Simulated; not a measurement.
**NaIn: response to strain**

Aim: deform NaIn (equal xx and yy strain of -1 %) and compute stress, forces and field gradients with LAPW, PAW and all-electron datasets made for the crystal.

Computed with an electronic-structure code (DFT PBEsol, scalar-relativistic, unless a step's input says otherwise).

## (1) The structure to begin with

It takes space group Fd-3m (No. 227, cubic). Conventional cell: a = 7.332 Å, b = 7.332 Å, c = 7.332 Å, α = 90.00°, β = 90.00°, γ = 90.00°. Na (site symmetry -43m) has 4 Na at 3.17 Å and 4 In at 3.17 Å in its first shell of neighbours. In (site symmetry -43m) is surrounded by 4 Na at 3.17 Å and 4 In at 3.17 Å.

Coordinates:

```
CELL_PARAMETERS angstrom
0.00000 3.66600 3.66600
3.66600 0.00000 3.66600
3.66600 3.66600 0.00000
ATOMIC_POSITIONS crystal
Na 0.00000 0.00000 0.00000
Na 0.25000 0.25000 0.25000
In 0.50000 0.50000 0.50000
In 0.75000 0.75000 0.75000
```

Atoms are numbered in the order of the input: Na1, Na2, In3, In4.

## (2) The deformed structure

Space group Fd-3m before, I4_1/amd after.

## (3) LAPW, all electrons

The input, input.yaml:

```yaml
crystal:
  lattice:
    - [0.0, 3.62934, 3.666]
    - [3.62934, 0.0, 3.666]
    - [3.62934, 3.62934, 0.0]
  atoms:
    - { symbol: Na, position: [0.0, 0.0, 0.0] }
    - { symbol: Na, position: [0.25, 0.25, 0.25] }
    - { symbol: In, position: [0.5, 0.5, 0.5] }
    - { symbol: In, position: [0.75, 0.75, 0.75] }
kpoints:
  mp_grid: { grid: [9, 9, 9] }
  band_path:
    path:
      - [0.0, 0.0, 0.0]
      - [0.0, 0.5, 0.5]
      - [0.25, 0.75, 0.5]
      - [0.0, 0.5, 0.0]
      - [0.0, 0.0, 0.0]
      - [0.5, 0.5, 0.0]
      - [0.3725125, 0.6274875, 0.0]
      - [-0.3725125, 0.3725125, 0.0]
      - [0.0, 0.0, 0.0]
    npoints: 5
scf:
  occupations: { method: fermi_dirac, width: 0.08 }
hamiltonian:
  xc: pbesol
  pseudopotentials: { kind: all_electron, lapw: { basis_error: 0.001 } }
output:
  forces: true
  stress: true
  eigenvalues: true
```

On the command line:

```sh
dft run input.yaml --threads 1 --pin off --max-ram 4096MiB --backend cpu --events-out ev --progress --plain --runs-dir out
```

## (4) Frozen-core PAW

The input, input.yaml:

```yaml
crystal:
  lattice:
    - [0.0, 3.62934, 3.666]
    - [3.62934, 0.0, 3.666]
    - [3.62934, 3.62934, 0.0]
  atoms:
    - { symbol: Na, position: [0.0, 0.0, 0.0] }
    - { symbol: Na, position: [0.25, 0.25, 0.25] }
    - { symbol: In, position: [0.5, 0.5, 0.5] }
    - { symbol: In, position: [0.75, 0.75, 0.75] }
kpoints:
  mp_grid: { grid: [9, 9, 9] }
scf:
  occupations: { method: fermi_dirac, width: 0.08 }
hamiltonian:
  xc: pbesol
  pseudopotentials: { kind: paw }
output:
  forces: true
  stress: true
  eigenvalues: true
  efg: { contact_densities: true }
```

## (5) All-electron PAW on datasets made for the crystal

Changes to input.yaml since step 4:

```diff
@@ -16,3 +16,3 @@
   xc: pbesol
-  pseudopotentials: { kind: paw }
+  pseudopotentials: { kind: all_electron, datasets: crystal }
 output:
```

(Steps that only read results are left out.)

Before running it: what results should come out? Wanted: pressure; largest shear or deviatoric stress.

The runs gave:

```
                                 quantity                                           value
                                 pressure  LAPW 0.35, PAW 0.35, crystal datasets 0.35 GPa
largest shear or deviatoric stress (LAPW)                                        0.09 GPa
```

**Reading.** The largest part of the stress beyond the pressure is 0.09 GPa in size, in the zz component; the atoms are carried along and not relaxed. No run of the undeformed cell stands beside it, so pressure and stress hold what the given cell had before the change, as far as its symmetry allows. PAW: stress within 0.01 GPa of LAPW. Crystal datasets: stress within 0.01 GPa of LAPW.

Time and hardware: 3 timed runs behind this (inputs of 4 atoms) took 14 to 64 s of wall time each, on one thread of Arm Neoverse V1. The hosts were shared, and the program was a development build.
